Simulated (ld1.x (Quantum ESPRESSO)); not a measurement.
**Pseudopotential generation for thallium: TM, LDA (PW92)**

Do these settings give a usable potential? It is generated, then checked for transferability, scattering, ghosts and hardness.

The numbers are computed with ld1.x (Quantum ESPRESSO) 7.5 (LDA (PW92), scalar-relativistic, spin-unpolarised reference atom).

## (1) The design

Typed settings, in words:

| Quantity | Value |
| --- | --- |
| element | thallium (Tl, Z = 81) |
| type | norm-conserving Troullier–Martins (Kleinman–Bylander form) |
| frozen core | [Xe] 4f14 5d10 |
| valence charge | 3 |
| reference configuration | 6s2 6p1 |
| partial waves | 6s (bound): rc 1.95 bohr; 6d channel at -0.2 Ry: rc 2.75 bohr; 6p (bound): rc 2.95 bohr |
| local potential | the p channel |
| core correction | Bessel-smoothed model core inside 1.95 bohr |

The outer shells as boxes (Hund's rule for the drawing; the calculation is spin-unpolarised):

```
[Xe] core
4f [↑↓][↑↓][↑↓][↑↓][↑↓][↑↓][↑↓]
5d [↑↓][↑↓][↑↓][↑↓][↑↓]
6s [↑↓]
6p [↑ ][  ][  ]
```

## (2) The generation run

The input, Tl.in:

```
 &input
   title='Tl', zed=81., rel=1, dft='PW', iswitch=3,
   config='[Xe] 4f14 5d10 6s2 6p1 6d-2',
   nld=3, rlderiv=3.20, eminld=-3.0, emaxld=5.0, deld=0.02
 /
 &inputp
   pseudotype=2, tm=.true., lloc=1,
   nlcc=.true., new_core_ps=.true., rcore=1.95,
   file_pseudopw='Tl.UPF', file_wfcaegen='ae.wfc', file_wfcncgen='nc.wfc', file_beta='beta', file_chi='chi'
 /
3
6S  1  0   2.00   0.00  1.95  1.95  0.0
6D  3  2  -2.00  -0.20  2.75  2.75  0.0
6P  2  1   1.00   0.00  2.95  2.95  0.0
 &test
   configts(1)='6s2 6p1'
 /
```

On the command line:

```console
$ ld1.x < Tl.in > Tl.out
```

What the program wrote to Tl.out (without the banner and most projector matrices):

```text
     Program LD1 v.7.5
     --------------------------- All-electron run ----------------------------

     Tl
     scalar relativistic calculation

     atomic number is 81.00
     dft =PW   lsd =0 sic =0 latt =0  beta=0.20 tr2=1.0E-14
     Exchange-correlation= PW
                           (   1   4   0   0   0   0   0)
     mesh =1281 r(mesh) = 100.03807 a.u. xmin = -7.00 dx = 0.01250
     1 Ry =  13.60569312 eV, c = 137.03599908

     n l     nl                  e(Ry)          e(Ha)          e(eV)
     1 0     1S 1( 2.00)     -6289.3469     -3144.6735    -85570.9239
     2 0     2S 1( 2.00)     -1119.8984      -559.9492    -15236.9946
     2 1     2P 1( 6.00)      -963.4360      -481.7180    -13108.2146
     3 0     3S 1( 2.00)      -267.2837      -133.6419     -3636.5802
     3 1     3P 1( 6.00)      -222.2664      -111.1332     -3024.0884
     4 0     4S 1( 2.00)       -59.6008       -29.8004      -810.9098
     4 1     4P 1( 6.00)       -44.8430       -22.4215      -610.1203
     3 2     3D 1(10.00)      -175.5915       -87.7957     -2389.0435
     5 0     5S 1( 2.00)        -9.6505        -4.8252      -131.3011
     5 1     5P 1( 6.00)        -5.6051        -2.8025       -76.2608
     4 2     4D 1(10.00)       -27.5543       -13.7772      -374.8960
     4 3     4F 1(14.00)        -8.4086        -4.2043      -114.4047
     5 2     5D 1(10.00)        -1.1483        -0.5742       -15.6236
     6 0     6S 1( 2.00)        -0.7225        -0.3612        -9.8296
     6 1     6P 1( 1.00)        -0.1893        -0.0947        -2.5758

     final scf error:  7.1E-16 reached in  26 iterations

     Etot =  -40469.940093 Ry,  -20234.970047 Ha, -550621.585612 eV

     Ekin =   45586.901633 Ry,   22793.450817 Ha,  620241.394050 eV
     Encl = -100962.006977 Ry,  -50481.003488 Ha,-1373658.084010 eV
     Eh   =   15639.919253 Ry,    7819.959626 Ha,  212791.941820 eV
     Exc  =    -734.754002 Ry,    -367.377001 Ha,   -9996.837471 eV

     normalization and overlap integrals

     s(1S/1S) =  1.000000  <r> =   0.0163  <r2> =    0.0004  r(max) =   0.0100
     s(2S/2S) =  1.000000  <r> =   0.0688  <r2> =    0.0056  r(max) =   0.0582
     s(2P/2P) =  1.000000  <r> =   0.0624  <r2> =    0.0048  r(max) =   0.0482
     s(3S/3S) =  1.000000  <r> =   0.1777  <r2> =    0.0361  r(max) =   0.1642
     s(3P/3P) =  1.000000  <r> =   0.1794  <r2> =    0.0373  r(max) =   0.1642
     s(4S/4S) =  1.000000  <r> =   0.3919  <r2> =    0.1733  r(max) =   0.3699
     s(4P/4P) =  1.000000  <r> =   0.4179  <r2> =    0.1985  r(max) =   0.3889
     s(3D/3D) =  1.000000  <r> =   0.1625  <r2> =    0.0309  r(max) =   0.1327
     s(5S/5S) =  1.000000  <r> =   0.8759  <r2> =    0.8603  r(max) =   0.8030
     s(5P/5P) =  1.000000  <r> =   1.0067  <r2> =    1.1452  r(max) =   0.8986
     s(4D/4D) =  1.000000  <r> =   0.4400  <r2> =    0.2236  r(max) =   0.3938
     s(4F/4F) =  1.000000  <r> =   0.4677  <r2> =    0.2630  r(max) =   0.3563
     s(5D/5D) =  1.000000  <r> =   1.3923  <r2> =    2.2841  r(max) =   1.1113
     s(6S/6S) =  1.000000  <r> =   2.4713  <r2> =    6.9762  r(max) =   2.0762
     s(6P/6P) =  1.000000  <r> =   3.7735  <r2> =   16.8132  r(max) =   2.9097

     ------------------------ End of All-electron run ------------------------

     --------------------- Generating NC pseudopotential ---------------------

      Generating local pot.: lloc=1, matching radius rcloc =   2.9500

      Computing core charge for nlcc:

       r > 1.95 : true rho core
      Core charge pseudized with two Bessel functions
      Integrated core pseudo-charge :  14.88

      Wfc   6S  rcut= 1.926  Using Troullier-Martins method

      Wfc   6D  rcut= 2.733  Using Troullier-Martins method

     ------------------- End of pseudopotential generation -------------------

     [... the all-electron block is printed once more ...]


     Computing logarithmic derivative in   3.19575
     Computing logarithmic derivative in   3.19575
     Computing the partial wave expansion
     R is outside the sphere for l=    0 j= 0.00
       no projector for channel:   1
     R is outside the sphere for l=    2 j= 0.00

     ---------------------- Testing the pseudopotential ----------------------

     Tl
     scalar relativistic calculation

     atomic number is 81.00   valence charge is  3.00
     dft =PW   lsd =0 sic =0 latt =0  beta=0.20 tr2=1.0E-14
     mesh =1281 r(mesh) = 100.03807 xmin = -7.00 dx = 0.01250

     n l     nl             e AE (Ry)        e PS (Ry)    De AE-PS (Ry)
     1 0     6S   1( 2.00)       -0.72246       -0.72247        0.00000
     2 1     6P   1( 1.00)       -0.18932       -0.18932        0.00000

     eps = 2.7E-15  iter = 19

     Etot =  -40469.940093 Ry,  -20234.970047 Ha, -550621.585612 eV
     Etotps =   -24.494618 Ry,     -12.247309 Ha,    -333.266259 eV

     Ekin =       1.361440 Ry,       0.680720 Ha,      18.523336 eV
     Encl =      -5.882325 Ry,      -2.941163 Ha,     -80.033111 eV
     Ehrt =       2.829490 Ry,       1.414745 Ha,      38.497173 eV
     Ecxc =     -22.237458 Ry,     -11.118729 Ha,    -302.556034 eV
     (Ecc =     -20.190056 Ry,     -10.095028 Ha,    -274.699709 eV)
     Epseu=      -0.565765 Ry,      -0.282882 Ha,      -7.697623 eV

     ---------------------- End of pseudopotential test ----------------------
```

Run time: 2.1 s. Hardware: 1 thread of Neoverse-V1, shared host. This counts the later configuration tests of the new file too.

All-electron and pseudo partial waves u(r) = r·R(r), from the program's wave files:

```tsv
r (bohr)	6s AE	6s PS	6p AE	6p PS
0.148	-0.1466	0.0192	-0.0895	0.0024
0.295	0.2266	0.0402	0.1339	0.0095
0.443	0.0073	0.0658	0.0519	0.0216
0.590	-0.2855	0.0981	-0.1290	0.0387
0.738	-0.3472	0.1406	-0.2225	0.0612
0.885	-0.2228	0.1956	-0.2133	0.0891
1.033	-0.0166	0.2660	-0.1386	0.1229
1.180	0.1953	0.3505	-0.0353	0.1622
1.328	0.3795	0.4458	0.0746	0.2069
1.475	0.5208	0.5410	0.1769	0.2556
1.623	0.6212	0.6246	0.2673	0.3070
1.770	0.6844	0.6846	0.3428	0.3584
1.918	0.7180	0.7180	0.4046	0.4076
2.065	0.7280	0.7280	0.4531	0.4513
2.213	0.7206	0.7206	0.4904	0.4880
2.360	0.7004	0.7004	0.5174	0.5160
2.508	0.6713	0.6713	0.5362	0.5357
2.655	0.6365	0.6365	0.5477	0.5476
2.802	0.5983	0.5983	0.5534	0.5534
2.950	0.5580	0.5580	0.5541	0.5541
3.098	0.5174	0.5174	0.5508	0.5508
3.245	0.4775	0.4775	0.5441	0.5441
3.393	0.4386	0.4386	0.5348	0.5348
3.540	0.4017	0.4017	0.5234	0.5234
3.688	0.3664	0.3664	0.5102	0.5102
3.835	0.3336	0.3336	0.4959	0.4959
```

[end of part 1 of 2]
